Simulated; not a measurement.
# Y2SiSe: a trial structure relaxed, part 2 of 3

The task: take a trial cell of Y2SiSe to zero force and stress.

DFT PBE, scalar-relativistic, plane waves, PAW.

### Step 3. Rough relaxation on the coarse mesh

Input file input.yaml:

```yaml
crystal:
  lattice:
    - [3.85761379, 0.0, 0.0]
    - [-1.9288069, 3.34079154, 0.0]
    - [0.0, 0.0, 7.08020035]
  atoms:
    - { symbol: "Y", position: [0.33333333, 0.66666667, 0.24795081] }
    - { symbol: "Y", position: [0.33333333, 0.66666667, 0.75204919] }
    - { symbol: Si, position: [0.66666667, 0.33333333, 0.5] }
    - { symbol: Se, position: [0.0, 0.0, 0.5] }
basis:
  ecutwfc: 420
kpoints:
  mp_grid: { grid: [6, 6, 4] }
hamiltonian:
  xc: pbe
scf:
  occupations: { method: gaussian, width: 0.1 }
  lower_state_search: "off"
output:
  forces: true
  stress: true
  eigenvalues: true
relax:
  adjacent_minimum: "off"
  f_tol: 0.04
  max_steps: 70
  cell: { stress_tol: 0.4 }
```

Launch:

```sh
dft run input.yaml --threads 1 --pin off --max-ram 2560MiB --backend cpu --events-out ev --progress --plain --runs-dir out
```

The log of the run:

```text
Warning: RAYON_NUM_THREADS=1 ignored (pool sized by the plan → 1); use --threads N
Engine: dft, x86_64-unknown-linux-gnu
Pseudopotentials: kind: paw
Pseudopotential: Y, paw, valence charge 11, recommended cutoff 420 eV (normal), Y.paw
Pseudopotential: Si, paw, valence charge 4, recommended cutoff 420 eV (normal), Si.paw
Pseudopotential: Se, paw, valence charge 16, recommended cutoff 420 eV (normal), Se.paw
Functional definition: PBE
  parameter kappa = 0.804
  parameter beta = 0.06672455060314922
  exchange = pbe_x(kappa = kappa, mu = beta*pi^2/3)
  correlation = pbe_c(beta = beta)
Crystal: 4 atoms, lattice volume = 91.246 Å³
Basis set: ecut = 420 eV, 1799 PW (Γ), exchange–correlation on 54×54×96 points (8 copies of the dense FFT grid, shifted against one another)
Bands: 26, of which v1, the nominal top of the filled ones, is band 21 counted from 1 (20 counted from 0)
Symmetry: 12 space group operations
Space group: P-6m2 (ITA 187), of the structure as read, at distance tolerance 4.5e-5 Å
k-points: 21 of 144 (time reversal used)
Non-local potential: Y, projectors of the file, l = 0: 3, l = 1: 2, l = 2: 2, l = 3: 1
Non-local potential: Si, projectors of the file, l = 0: 2, l = 1: 2, l = 2: 2
Non-local potential: Se, projectors of the file, l = 0: 2, l = 1: 2, l = 2: 3, l = 3: 1
PAW form: soft (Blöchl's): semilocal exchange-correlation on the pseudo side does not see the compensation charge
PAW one-centre angular grid: Y, 590 points (default); XC on 64 Gauss nodes
PAW one-centre angular grid: Si, 110 points (default); XC on 64 Gauss nodes
PAW one-centre angular grid: Se, 590 points (default); XC on 64 Gauss nodes
Initial density: superposition of atomic densities (neutral atoms: chi_scale 0, normalization atom), corrected by the library's trained network
Initial wavefunctions: pseudopotential atomic-orbital guess
Functional: x = pbe(κ = 0.804, μ = 0.2195149727645171), c = pbe(β = 0.06672455060314922)
SCF iter   1: F=—  HF=-13801.771905 eV  |F-HF|=—  |Δ(HF+E_count)|=         —  Δρ=7.50e-3  dr2=3.14e-1  ethr=1.77e-3  ⟨swp⟩=5.6  Hψ=2382  notcnv=0
preconditioner: auto → Kerker (q_TF=auto, 2.397 Å⁻¹)  [metal: Δε(μ)=0.077 eV  Ē_g=6.071 eV  σ=0.100 eV  W_gap=0.41  n_scr=22 (ndim 8)  ℏωp=14.5 eV  f_vac=0.000  D(μ)=1.67/eV (n_scr^D=4)]
SCF iter   2: F=—  HF=-13801.742750 eV  |F-HF|=—  |Δ(HF+E_count)|=   2.92e-2  Δρ=4.78e-3  dr2=1.38e-1  ethr=7.47e-4  ⟨swp⟩=1.0  Hψ=714  notcnv=0  defer=1
SCF iter   3: F=—  HF=-13801.717877 eV  |F-HF|=—  |Δ(HF+E_count)|=   2.49e-2  Δρ=1.19e-3  dr2=8.67e-3  ethr=3.28e-4  ⟨swp⟩=2.0  Hψ=673  notcnv=0  defer=1
SCF iter   4: F=—  HF=-13801.715967 eV  |F-HF|=—  |Δ(HF+E_count)|=   1.91e-3  Δρ=5.06e-4  dr2=3.27e-4  ethr=2.06e-5  ⟨swp⟩=2.0  Hψ=681  notcnv=0  defer=9
SCF iter   5: F=—  HF=-13801.715875 eV  |F-HF|=—  |Δ(HF+E_count)|=   9.17e-5  Δρ=1.84e-4  dr2=5.99e-5  ethr=7.79e-7  ⟨swp⟩=2.0  Hψ=995  notcnv=0  defer=10
SCF iter   6: F=—  HF=-13801.715865 eV  |F-HF|=—  |Δ(HF+E_count)|=   1.02e-5  Δρ=7.46e-5  dr2=6.80e-6  ethr=1.43e-7  ⟨swp⟩=2.0  Hψ=984  notcnv=0  defer=11
SCF iter   7: F=—  HF=-13801.715864 eV  |F-HF|=—  |Δ(HF+E_count)|=   6.09e-7  Δρ=1.69e-5  dr2=4.79e-7  ethr=1.62e-8  ⟨swp⟩=2.0  Hψ=929  notcnv=0  defer=11
SCF iter   8: F=-13801.715864 eV  HF=-13801.715864 eV  |F-HF|=6.64e-10  |Δ(HF+E_count)|=   1.45e-8  Δρ=3.56e-6  dr2=1.48e-8  ethr=2.38e-10  ⟨swp⟩=8.9  Hψ=2295  notcnv=0
SCF 1 converged in 8 iterations: F = -13801.715864 eV  dr2 = 1.48e-8
relax step   1: F+E_penalty+E_count = -13801.71586416 eV  Δ(F+E_penalty+E_count) = +0.000e0 eV  max|allowed force component| = 1.047e0 eV/Å  Δτ_max = 0.0000 Å  P = +18.785 GPa  Ω = 91.246 Å³  (8 SCF iters, dr2 threshold 1.00e-7 eV, accepted)
Crystal: 4 atoms, lattice volume = 100.642 Å³
Basis set: ecut = 420 eV, 1979 PW (Γ), exchange–correlation on 54×54×96 points (8 copies of the dense FFT grid, shifted against one another)
Initial density: handed on by an earlier stage of this run
Initial wavefunctions: those handed on with the density
iter 1 solved again at ethr=3.23e-4 eV; its pass at ethr=3.10e-3 eV (dr2=1.36e-1 eV) is discarded
SCF iter   1: F=—  HF=-13802.790590 eV  |F-HF|=—  |Δ(HF+E_count)|=         —  Δρ=7.94e-3  dr2=1.36e-1  ethr=3.23e-4  ⟨swp⟩=1.2  Hψ=3525  notcnv=0
preconditioner: auto → Kerker (q_TF=auto, 2.359 Å⁻¹)  [metal: Δε(μ)=0.036 eV  Ē_g=5.677 eV  σ=0.100 eV  W_gap=0.20  n_scr=22 (ndim 8)  ℏωp=13.8 eV  f_vac=0.000  D(μ)=2.68/eV (n_scr^D=22)]
SCF iter   2: F=—  HF=-13802.762980 eV  |F-HF|=—  |Δ(HF+E_count)|=   2.76e-2  Δρ=4.45e-3  dr2=5.22e-2  ethr=3.23e-4  ⟨swp⟩=1.9  Hψ=650  notcnv=0
SCF iter   3: F=—  HF=-13802.749079 eV  |F-HF|=—  |Δ(HF+E_count)|=   1.39e-2  Δρ=8.49e-4  dr2=2.51e-3  ethr=1.24e-4  ⟨swp⟩=2.9  Hψ=1048  notcnv=0
SCF iter   4: F=—  HF=-13802.748398 eV  |F-HF|=—  |Δ(HF+E_count)|=   6.82e-4  Δρ=4.37e-4  dr2=8.29e-4  ethr=5.98e-6  ⟨swp⟩=2.0  Hψ=985  notcnv=0
SCF iter   5: F=—  HF=-13802.748215 eV  |F-HF|=—  |Δ(HF+E_count)|=   1.83e-4  Δρ=1.79e-4  dr2=6.77e-5  ethr=1.97e-6  ⟨swp⟩=2.4  Hψ=809  notcnv=0
SCF iter   6: F=—  HF=-13802.748229 eV  |F-HF|=—  |Δ(HF+E_count)|=   1.41e-5  Δρ=4.42e-5  dr2=3.99e-6  ethr=1.61e-7  ⟨swp⟩=2.0  Hψ=848  notcnv=0
SCF iter   7: F=—  HF=-13802.748228 eV  |F-HF|=—  |Δ(HF+E_count)|=   1.10e-6  Δρ=1.58e-5  dr2=4.04e-7  ethr=9.50e-9  ⟨swp⟩=2.0  Hψ=988  notcnv=0
SCF iter   8: F=-13802.748228 eV  HF=-13802.748228 eV  |F-HF|=6.04e-9  |Δ(HF+E_count)|=   5.30e-8  Δρ=3.34e-6  dr2=1.80e-8  ethr=9.52e-10  ⟨swp⟩=6.5  Hψ=2442  notcnv=0
SCF 2 converged in 8 iterations: F = -13802.748228 eV  dr2 = 1.80e-8
relax step   2: F+E_penalty+E_count = -13802.74822752 eV  Δ(F+E_penalty+E_count) = -1.032e0 eV  max|allowed force component| = 3.738e-1 eV/Å  Δτ_max = 0.0694 Å  P = +6.356 GPa  Ω = 100.642 Å³  energy of the carried Pulay correction = -6.685e-4 eV  (8 SCF iters, dr2 threshold 4.00e-7 eV, accepted)
Crystal: 4 atoms, lattice volume = 109.221 Å³
Basis set: ecut = 420 eV, 2105 PW (Γ), exchange–correlation on 54×54×96 points (8 copies of the dense FFT grid, shifted against one another)
SCF iter   1: F=—  HF=-13803.426248 eV  |F-HF|=—  |Δ(HF+E_count)|=         —  Δρ=1.38e-2  dr2=1.61e0  ethr=3.10e-3  ⟨swp⟩=8.2  Hψ=3093  notcnv=0
preconditioner: auto → Kerker (q_TF=auto, 2.327 Å⁻¹)  [metal: Δε(μ)=0.020 eV  Ē_g=5.664 eV  σ=0.100 eV  W_gap=0.11  n_scr=22 (ndim 8)  ℏωp=13.3 eV  f_vac=0.000  D(μ)=6.10/eV (n_scr^D=54)]
SCF iter   2: F=—  HF=-13803.261807 eV  |F-HF|=—  |Δ(HF+E_count)|=   1.64e-1  Δρ=7.35e-3  dr2=5.19e-1  ethr=3.10e-3  ⟨swp⟩=1.6  Hψ=731  notcnv=0  defer=2
SCF iter   3: F=—  HF=-13803.186092 eV  |F-HF|=—  |Δ(HF+E_count)|=   7.57e-2  Δρ=1.94e-3  dr2=2.13e-2  ethr=1.24e-3  ⟨swp⟩=2.4  Hψ=1082  notcnv=0  defer=8
SCF iter   4: F=—  HF=-13803.177087 eV  |F-HF|=—  |Δ(HF+E_count)|=   9.01e-3  Δρ=1.40e-3  dr2=5.27e-3  ethr=5.07e-5  ⟨swp⟩=2.0  Hψ=1054  notcnv=0  defer=10
SCF iter   5: F=—  HF=-13803.175891 eV  |F-HF|=—  |Δ(HF+E_count)|=   1.20e-3  Δρ=4.13e-4  dr2=2.56e-4  ethr=1.25e-5  ⟨swp⟩=2.0  Hψ=997  notcnv=0  defer=10
SCF iter   6: F=—  HF=-13803.175810 eV  |F-HF|=—  |Δ(HF+E_count)|=   8.14e-5  Δρ=1.66e-4  dr2=8.71e-5  ethr=6.09e-7  ⟨swp⟩=2.0  Hψ=976  notcnv=0  defer=10
SCF iter   7: F=—  HF=-13803.175791 eV  |F-HF|=—  |Δ(HF+E_count)|=   1.88e-5  Δρ=3.79e-5  dr2=2.55e-6  ethr=2.07e-7  ⟨swp⟩=2.0  Hψ=609  notcnv=0  defer=10
SCF iter   8: F=-13803.175791 eV  HF=-13803.175791 eV  |F-HF|=1.87e-7  |Δ(HF+E_count)|=   3.66e-7  Δρ=7.25e-6  dr2=6.37e-8  ethr=9.52e-10  ⟨swp⟩=10.0  Hψ=3033  notcnv=0
SCF 3 converged in 8 iterations: F = -13803.175791 eV  dr2 = 6.37e-8
relax step   3: F+E_penalty+E_count = -13803.17579082 eV  Δ(F+E_penalty+E_count) = -4.276e-1 eV  max|allowed force component| = 2.504e-1 eV/Å  Δτ_max = 0.1151 Å  P = +2.495 GPa  Ω = 109.221 Å³  energy of the carried Pulay correction = -1.225e-3 eV  (8 SCF iters, dr2 threshold 4.00e-7 eV, accepted)
Crystal: 4 atoms, lattice volume = 111.651 Å³
Basis set: ecut = 420 eV, 2189 PW (Γ), exchange–correlation on 54×54×96 points (8 copies of the dense FFT grid, shifted against one another)
iter 1 solved again at ethr=3.31e-5 eV; its pass at ethr=3.10e-3 eV (dr2=1.39e-2 eV) is discarded
SCF iter   1: F=—  HF=-13803.242100 eV  |F-HF|=—  |Δ(HF+E_count)|=         —  Δρ=2.69e-3  dr2=1.42e-2  ethr=3.31e-5  ⟨swp⟩=2.0  Hψ=3689  notcnv=0
preconditioner: auto → Kerker (q_TF=auto, 2.318 Å⁻¹)  [metal: Δε(μ)=0.040 eV  Ē_g=5.282 eV  σ=0.100 eV  W_gap=0.22  n_scr=22 (ndim 8)  ℏωp=13.1 eV  f_vac=0.000  D(μ)=3.95/eV (n_scr^D=34)]
SCF iter   2: F=—  HF=-13803.239205 eV  |F-HF|=—  |Δ(HF+E_count)|=   2.90e-3  Δρ=1.54e-3  dr2=4.95e-3  ethr=3.31e-5  ⟨swp⟩=2.0  Hψ=593  notcnv=0
SCF iter   3: F=—  HF=-13803.238085 eV  |F-HF|=—  |Δ(HF+E_count)|=   1.12e-3  Δρ=3.46e-4  dr2=1.72e-4  ethr=1.18e-5  ⟨swp⟩=2.0  Hψ=989  notcnv=0
SCF iter   4: F=—  HF=-13803.238021 eV  |F-HF|=—  |Δ(HF+E_count)|=   6.37e-5  Δρ=1.82e-4  dr2=6.20e-5  ethr=4.10e-7  ⟨swp⟩=2.0  Hψ=980  notcnv=0
SCF iter   5: F=—  HF=-13803.238014 eV  |F-HF|=—  |Δ(HF+E_count)|=   7.65e-6  Δρ=5.72e-5  dr2=1.13e-5  ethr=1.48e-7  ⟨swp⟩=2.0  Hψ=699  notcnv=0
SCF iter   6: F=—  HF=-13803.238012 eV  |F-HF|=—  |Δ(HF+E_count)|=   1.54e-6  Δρ=1.53e-5  dr2=6.49e-7  ethr=2.69e-8  ⟨swp⟩=2.0  Hψ=972  notcnv=0
SCF iter   7: F=-13803.238012 eV  HF=-13803.238012 eV  |F-HF|=2.09e-8  |Δ(HF+E_count)|=   1.45e-7  Δρ=4.06e-6  dr2=4.63e-8  ethr=9.52e-10  ⟨swp⟩=6.8  Hψ=2598  notcnv=0
SCF 4 converged in 7 iterations: F = -13803.238012 eV  dr2 = 4.63e-8
relax step   4: F+E_penalty+E_count = -13803.23801201 eV  Δ(F+E_penalty+E_count) = -6.222e-2 eV  max|allowed force component| = 3.721e-2 eV/Å  Δτ_max = 0.0149 Å  P = +0.775 GPa  Ω = 111.651 Å³  energy of the carried Pulay correction = -1.374e-3 eV  (7 SCF iters, dr2 threshold 4.00e-7 eV, accepted)
Crystal: 4 atoms, lattice volume = 113.495 Å³
Basis set: ecut = 420 eV, 2237 PW (Γ), exchange–correlation on 54×54×96 points (8 copies of the dense FFT grid, shifted against one another)
iter 1 solved again at ethr=2.64e-5 eV; its pass at ethr=3.10e-3 eV (dr2=1.11e-2 eV) is discarded
SCF iter   1: F=—  HF=-13803.244385 eV  |F-HF|=—  |Δ(HF+E_count)|=         —  Δρ=1.45e-3  dr2=1.13e-2  ethr=2.64e-5  ⟨swp⟩=1.4  Hψ=2997  notcnv=0
preconditioner: auto → Kerker (q_TF=auto, 2.312 Å⁻¹)  [metal: Δε(μ)=0.026 eV  Ē_g=5.244 eV  σ=0.100 eV  W_gap=0.15  n_scr=22 (ndim 8)  ℏωp=13.0 eV  f_vac=0.000  D(μ)=4.19/eV (n_scr^D=34)]
SCF iter   2: F=—  HF=-13803.242852 eV  |F-HF|=—  |Δ(HF+E_count)|=   1.53e-3  Δρ=6.32e-4  dr2=2.53e-3  ethr=2.64e-5  ⟨swp⟩=1.8  Hψ=586  notcnv=0
SCF iter   3: F=—  HF=-13803.242423 eV  |F-HF|=—  |Δ(HF+E_count)|=   4.29e-4  Δρ=2.31e-4  dr2=1.78e-4  ethr=6.03e-6  ⟨swp⟩=2.0  Hψ=980  notcnv=0
SCF iter   4: F=—  HF=-13803.242321 eV  |F-HF|=—  |Δ(HF+E_count)|=   1.02e-4  Δρ=1.58e-4  dr2=3.27e-5  ethr=4.25e-7  ⟨swp⟩=2.0  Hψ=982  notcnv=0
SCF iter   5: F=—  HF=-13803.242317 eV  |F-HF|=—  |Δ(HF+E_count)|=   3.88e-6  Δρ=3.85e-5  dr2=2.82e-6  ethr=7.80e-8  ⟨swp⟩=2.0  Hψ=991  notcnv=0
SCF iter   6: F=—  HF=-13803.242314 eV  |F-HF|=—  |Δ(HF+E_count)|=   3.68e-6  Δρ=1.36e-5  dr2=5.61e-7  ethr=9.52e-10  ⟨swp⟩=7.6  Hψ=2970  notcnv=0
SCF iter   7: F=-13803.242313 eV  HF=-13803.242313 eV  |F-HF|=1.25e-8  |Δ(HF+E_count)|=   1.65e-7  Δρ=3.35e-6  dr2=2.89e-8  ethr=9.52e-10  ⟨swp⟩=4.9  Hψ=2012  notcnv=0
SCF 5 converged in 7 iterations: F = -13803.242313 eV  dr2 = 2.89e-8
relax step   5: F+E_penalty+E_count = -13803.24231347 eV  Δ(F+E_penalty+E_count) = -4.301e-3 eV  max|allowed force component| = 1.297e-2 eV/Å  Δτ_max = 0.0073 Å  P = +0.045 GPa  Ω = 113.495 Å³  energy of the carried Pulay correction = -1.484e-3 eV  (7 SCF iters, dr2 threshold 4.00e-7 eV, accepted)
Basis set: ecut = 420 eV, 2237 PW (Γ), exchange–correlation on 60×60×96 points (8 copies of the dense FFT grid, shifted against one another)
Initial wavefunctions: pseudopotential atomic-orbital guess (no wavefunctions were taken with the density)
iter 1 solved again at ethr=3.18e-7 eV; its pass at ethr=3.10e-3 eV (dr2=1.34e-4 eV) is discarded
SCF iter   1: F=—  HF=-13803.244954 eV  |F-HF|=—  |Δ(HF+E_count)|=         —  Δρ=8.46e-4  dr2=2.35e-5  ethr=3.18e-7  ⟨swp⟩=3.2  Hψ=3691  notcnv=0
preconditioner: auto → Kerker (q_TF=auto, 2.312 Å⁻¹)  [metal: Δε(μ)=0.030 eV  Ē_g=5.212 eV  σ=0.100 eV  W_gap=0.17  n_scr=22 (ndim 8)  ℏωp=13.0 eV  f_vac=0.000  D(μ)=4.06/eV (n_scr^D=34)]
SCF iter   2: F=—  HF=-13803.246953 eV  |F-HF|=—  |Δ(HF+E_count)|=   2.00e-3  Δρ=4.29e-4  dr2=5.80e-6  ethr=5.60e-8  ⟨swp⟩=2.0  Hψ=764  notcnv=0
SCF iter   3: F=—  HF=-13803.247621 eV  |F-HF|=—  |Δ(HF+E_count)|=   6.68e-4  Δρ=7.81e-5  dr2=2.77e-7  ethr=1.38e-8  ⟨swp⟩=2.0  Hψ=648  notcnv=0
SCF iter   4: F=—  HF=-13803.247641 eV  |F-HF|=—  |Δ(HF+E_count)|=   2.02e-5  Δρ=3.03e-6  dr2=8.04e-9  ethr=6.61e-10  ⟨swp⟩=2.0  Hψ=983  notcnv=0
SCF iter   5: F=-13803.247641 eV  HF=-13803.247641 eV  |F-HF|=2.47e-10  |Δ(HF+E_count)|=   3.93e-9  Δρ=5.97e-7  dr2=9.57e-10  ethr=6.10e-12  ⟨swp⟩=5.0  Hψ=1883  notcnv=0
SCF 6 converged in 5 iterations: F = -13803.247641 eV  dr2 = 9.57e-10
relax step   6: F+E_penalty+E_count = -13803.24764120 eV  Δ(F+E_penalty+E_count) = -5.328e-3 eV  max|allowed force component| = 1.354e-2 eV/Å  Δτ_max = 0.0000 Å  P = +0.110 GPa  Ω = 113.495 Å³  stress off target by 1.82e-1 GPa  SCF on the basis re-selected at this cell (its energy is not comparable with the rows above)  (5 SCF iters)
basis re-selected at this cell: Δ(F+E_penalty+E_count) = -5.328e-3 eV, ΔP = +0.065 GPa vs the last step (what re-selecting the basis moved, of the pressure what is left beyond the Pulay correction that the steps carried, after the strain that the cell walked since its last selection, with what the two solves' SCF thresholds leave and, on support functions, any second-order correction that the steps lacked; it is no measure of the basis error at this ecutwfc). The dense FFT grid was sized anew with the basis: this SCF ran on 30×30×48 points, the steps before it on 27×27×48, so part of this shift can come from that change (see relax.cell in the input reference). This SCF's stress stands 1.82e-1 GPa from its target on what of the cell is left free (relax.cell.stress_tol is 4.00e-1 GPa) and its largest allowed force component is 1.35e-2 eV/Å (relax.f_tol is 4.00e-2 eV/Å): within both
SCF converged after 5 iterations
Free energy (F): -13803.247641 eV
Harris-Foulkes:  -13803.247641 eV  (|F-HF|=2.47e-10)
Internal energy: -13803.227390 eV  (E = F + TS)
E sigma→0 (E₀):  -13803.237516 eV
Entropy (-TS):   -0.020251 eV (-5.063 meV/atom)
Fermi energy:    8.626050 eV
--- Per-component energies (eV) ---
  E_band       = -660.793803
  E_kinetic    = 769.764827
  E_local      = -4960.440083  (includes V_loc(G=0)·N_el)
  E_nonlocal   = -468.398269
  E_hartree    = 2216.962908
  E_xc         = -506.988279
  E_vxc        = -544.402947  (∫ρ·V_xc dr)
  E_paw        = -8075.324969  (= ΣΔE_a)
  E_vpaw       = 108.758717  (= ΣTr[D̂ρ^β])
  E_aug_tail   = -0.000594  (compensation charges beyond the density's cutoff)
  E_ewald      = -2778.802932
  E_smearing   = -0.020251  (= −TS)
  E_closure    = 0.000000  (closes the sum)
  Σ components = -13803.247641   (vs F -13803.247641, Δ=0.00e0)
--- Forces (eV/Å), atoms counted from 1 ---
  atom   1  Y      0.00000000    -0.00000000     0.01353915
  atom   2  Y     -0.00000000    -0.00000000    -0.01353915
  atom   3  Si    -0.00000000    -0.00000000    -0.00000000
  atom   4  Se     0.00000000     0.00000000     0.00000000
  max |Σ_I F_I| component: 6.66e-16 eV/Å
--- Stress (GPa, compression-positive) ---
        0.181795       0.000000       0.000000
       -0.000000       0.181795       0.000000
        0.000000       0.000000      -0.032799
  P = ⅓ Tr σ = 0.1103 GPa (1.103 kbar)
--- Band table (eV; the first three rows and the last of 21) ---
  k-point 0: bands = ["-40.5635", "-40.5635", "-40.4857", "-40.4857", "-40.4568", "-34.5518", "-34.5188", "-14.7505", "-14.5529", "-14.5529", "-14.5035", "-14.5035", "-14.3048", "-6.6703", "2.9167", "3.1794", "3.1794", "3.2123", "6.9210", "7.0738", "7.0738", "8.0209", "9.4454", "9.5978", "9.5978", "11.3466"]
  k-point 1: bands = ["-40.5635", "-40.5635", "-40.4857", "-40.4857", "-40.4568", "-34.5472", "-34.5234", "-14.6928", "-14.5467", "-14.5467", "-14.5098", "-14.5098", "-14.3678", "-6.6648", "2.8284", "3.1823", "3.1823", "3.2499", "7.1278", "7.1278", "7.2420", "8.1537", "9.4830", "9.4869", "9.4869", "11.2104"]
  k-point 2: bands = ["-40.5635", "-40.5635", "-40.4857", "-40.4857", "-40.4568", "-34.5388", "-34.5319", "-14.5894", "-14.5368", "-14.5368", "-14.5197", "-14.5197", "-14.4763", "-6.6592", "2.7555", "3.1853", "3.1853", "3.2750", "7.1858", "7.1858", "7.6905", "8.1854", "9.3911", "9.3911", "9.6409", "10.8526"]
  k-point 20: bands = ["-40.5635", "-40.5634", "-40.4858", "-40.4857", "-40.4567", "-34.5345", "-34.5280", "-14.6104", "-14.5950", "-14.5704", "-14.5668", "-14.5473", "-14.4647", "-6.0729", "-0.6939", "1.8269", "4.1552", "6.5416", "7.3515", "8.2613", "9.0365", "9.1824", "9.3045", "9.8545", "10.5043", "11.2082"]
--- Relaxed structure (5 steps of the walk, 5 accepted, 1 SCFs on fresh bases) ---
  F+E_penalty+E_count = -13803.24764120 eV   max|allowed force component| = 1.354e-2 eV/Å   (the final SCF, on the basis selected at the relaxed cell)
  cell:  # Å, volume = 113.4948 Å³
    - [4.341967174977792, 3.2492055962177105e-9, -7.663798977341791e-18]
    - [-2.1709835903027903, 3.760253874304318, 3.831899493637565e-18]
    - [-1.4066009496184933e-17, -2.826950817390286e-33, 6.951398284283124]
  atoms:
    - { symbol: Y, position: [0.3333333333333333, 0.6666666666666666, 0.2533214669406032] }
    - { symbol: Y, position: [0.3333333333333333, 0.6666666666666666, 0.746678533059397] }
    - { symbol: Si, position: [0.6666666666666666, 0.33333333333333326, 0.5000000000000001] }
    - { symbol: Se, position: [-9.251858504077112e-18, 1.85037171115518e-17, 0.5000000000000001] }
```

It took 36 s on 1 thread of Intel Xeon Platinum 8375C at 2.90GHz (Ice Lake), shared host; peak memory 0.42 GiB.

The steps of the relaxation:

```
step  energy from step 1 (eV/cell)  largest force component (eV/Å)  pressure (GPa)  volume (Å³)
   1                        0.0000                          1.0471           18.78        91.25
   2                       -1.0324                          0.3738            6.36       100.64
   3                       -1.4599                          0.2504            2.50       109.22
   4                       -1.5221                          0.0372            0.77       111.65
   5                       -1.5264                          0.0130            0.04       113.49
   6                       -1.5318                          0.0135            0.11       113.49
```

Step 1 is the start. Step 6 repeats the geometry before it on a plane-wave basis chosen anew for that cell, so its energy need not be comparable with the rows above.

|  | before | after | change |
| --- | --- | --- | --- |
| a (Å) | 3.858 | 4.342 | +12.6 % |
| b (Å) | 3.858 | 4.342 | +12.6 % |
| c (Å) | 7.080 | 6.951 | -1.8 % |
| volume (Å³/atom) | 22.81 | 28.37 | +24.4 % |
| shortest distance (Å) | 2.227 | 2.507 | +12.6 % |
| space group (0.01 Å) | P-6m2 | P-6m2 | same |


Forces and stress were held to the start's 12 operations: a distortion of lower symmetry was not tested.

(Continued in part 3 of 3.)
